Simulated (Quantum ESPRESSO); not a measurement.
TaTiSe4 under changes of volume

One of the cells (22.301 Å³/atom); the others are scaled copies at fixed shape and fractional positions:

```xyz
6
Lattice="4.1283 -4.1996 0.0000 4.1283 4.1996 0.0000 0.0000 0.0000 3.8589" Properties=species:S:1:pos:R:3 pbc="T T T"
Ti    0.0000    0.0000    0.0000
Ta    4.1283    0.0000    1.9295
Se    5.7120    0.0000    0.0000
Se    4.1283   -2.5066    1.9295
Se    4.1283    2.5066    1.9295
Se    2.5447    0.0000    0.0000
```

The cell was built by a generator and needn't be a form met in nature.

```yaml
Program: Quantum ESPRESSO 7.5
Functional: PBE
Potentials_or_basis: GBRV 1.5 PBE
Cutoff: 612 eV
Density_cutoff: 4898 eV
k_mesh: 4 × 4 × 5
Occupations: fermi-dirac, width 0.1 eV
Spin: no spin polarisation
```

| volume (Å³/atom) | energy over the lowest point (meV/atom) | pressure (GPa) | largest force (eV/Å) |
| --- | --- | --- | --- |
| 20.963 | 115.81 | 14.5 | 2.246 |
| 21.409 | ? | ? | ? |
| 21.855 | 50.58 | 8.9 | 1.794 |
| 22.301 | 28.92 | 6.5 | 1.590 |
| 22.747 | 13.67 | 4.3 | 1.399 |
| 23.639 | 0.00 | 0.6 | 1.053 |

Problem. What does the run at 21.409 Å³/atom give?

Solution. Energy over the lowest point 79.30 meV/atom; pressure 11.6 GPa; largest force 2.013 eV/Å.

Worked out: A Birch-Murnaghan fit of order 3 (a polynomial in V^(-2/3)) to the other rows has its minimum at 23.81 Å³/atom, just outside them, with B0 = V·E''(V) = 88 GPa and B' = 4.2 at fixed shape and positions, which overstates the stiffness. It gives 79.29 meV/atom at 21.409 Å³/atom, against the run's 79.30, and -dE/dV = 11.7 GPa, against 11.6.

Energies are extrapolated to zero smearing.

Caveats: forces of over 1 eV/Å show positions far from the minimum, so gaps and moduli don't describe the material at rest.

Timing: 6 timed runs behind this (PBE single point; inputs of 6 atoms) took 2.7 to 3.8 min of wall time each (median 3.3 min), on one thread of Intel Xeon Platinum 8175M (Skylake/Cascade Lake). Launch command: `OMP_NUM_THREADS=1 pw.x -in pw.in > pw.out`. The hosts were shared, so the times are rough.
